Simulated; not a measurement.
# Ti16Ru: the cost of one run

Computed with an electronic-structure code (DFT PBE, scalar-relativistic, plane waves, PAW, unless a step's input says otherwise).

2 further runs of the same task are left out: 1 that didn't finish, 1 set aside as unsound or not needed.

## 1. The system as given

It takes space group P6/mmm (No. 191, hexagonal). The conventional cell has a = 4.580 Å, b = 4.580 Å, c = 2.832 Å, α = 90.00°, β = 90.00°, γ = 120.00°. Around Ti (site symmetry 6/mmm) lie 14 Ti at 2.83 to 3.00 Å. Ti (site symmetry -6m2) is surrounded by 11 Ti at 2.64 to 3.00 Å.

As a file:

```xyz
3
Lattice="4.5795 0.0000 0.0000 -2.2898 3.9660 0.0000 0.0000 0.0000 2.8322" Properties=species:S:1:pos:R:3 pbc="T T T"
Ti    0.0000    0.0000    0.0000
Ti    0.0000    2.6440    1.4161
Ti    2.2898    1.3220    1.4161
```

It goes back to an entry of the Materials Project, which need not be the stable form.

This cell was relaxed beforehand with the same method: volume 17.15 Å³/atom, gap on the mesh none (metal).

## 2. Relaxing the first end

The supercell's rows are 0 1 -2; 1 0 -2; -1 -1 -2 in vectors of the relaxed cell. Atom 1 is the Ru that will move.

input.yaml reads:

```yaml
crystal:
  lattice:
    - [-2.2897681512, 3.9659947755, -5.6643452928]
    - [4.5795363024, 0.0, -5.6643452928]
    - [-2.2897681512, -3.9659947755, -5.6643452928]
  atoms:
    - { symbol: Ru, position: [0.1666666667, 0.1666666667, 0.1666666667] }
    - { symbol: Ti, position: [0.0, 0.0, 0.0] }
    - { symbol: Ti, position: [0.8333333333, 0.8333333333, 0.8333333333] }
    - { symbol: Ti, position: [0.6666666667, 0.6666666667, 0.6666666667] }
    - { symbol: Ti, position: [0.5, 0.5, 0.5] }
    - { symbol: Ti, position: [0.0833333333, 0.75, 0.4166666667] }
    - { symbol: Ti, position: [0.9166666667, 0.5833333333, 0.25] }
    - { symbol: Ti, position: [0.75, 0.4166666667, 0.0833333333] }
    - { symbol: Ti, position: [0.5833333333, 0.25, 0.9166666667] }
    - { symbol: Ti, position: [0.4166666667, 0.0833333333, 0.75] }
    - { symbol: Ti, position: [0.25, 0.9166666667, 0.5833333333] }
    - { symbol: Ti, position: [0.75, 0.0833333333, 0.4166666667] }
    - { symbol: Ti, position: [0.5833333333, 0.9166666667, 0.25] }
    - { symbol: Ti, position: [0.4166666667, 0.75, 0.0833333333] }
    - { symbol: Ti, position: [0.25, 0.5833333333, 0.9166666667] }
    - { symbol: Ti, position: [0.0833333333, 0.4166666667, 0.75] }
    - { symbol: Ti, position: [0.9166666667, 0.25, 0.5833333333] }
basis:
  ecutwfc: 420
  xc_grid: 2
kpoints:
  mp_grid: { grid: [4, 4, 4], shift: [0.5, 0.5, 0.5] }
hamiltonian:
  xc: pbe
scf:
  occupations: { method: gaussian, width: 0.1 }
output:
  forces: true
  stress: false
  eigenvalues: true
  write_density: true
  write_potential: true
  elf: true
  volumetric_format: npy
relax:
  adjacent_minimum: "off"
  f_tol: 0.02
  max_steps: 60
```

Command:

```bash
$ dft run input.yaml --threads 4 --pin off --max-ram 8192MiB --backend cpu --events-out ev --progress --plain --runs-dir out
```

What time and memory should one allow on 4 threads of Arm Neoverse V1, shared host?

About 3 min, with a peak of 1.2 GiB.
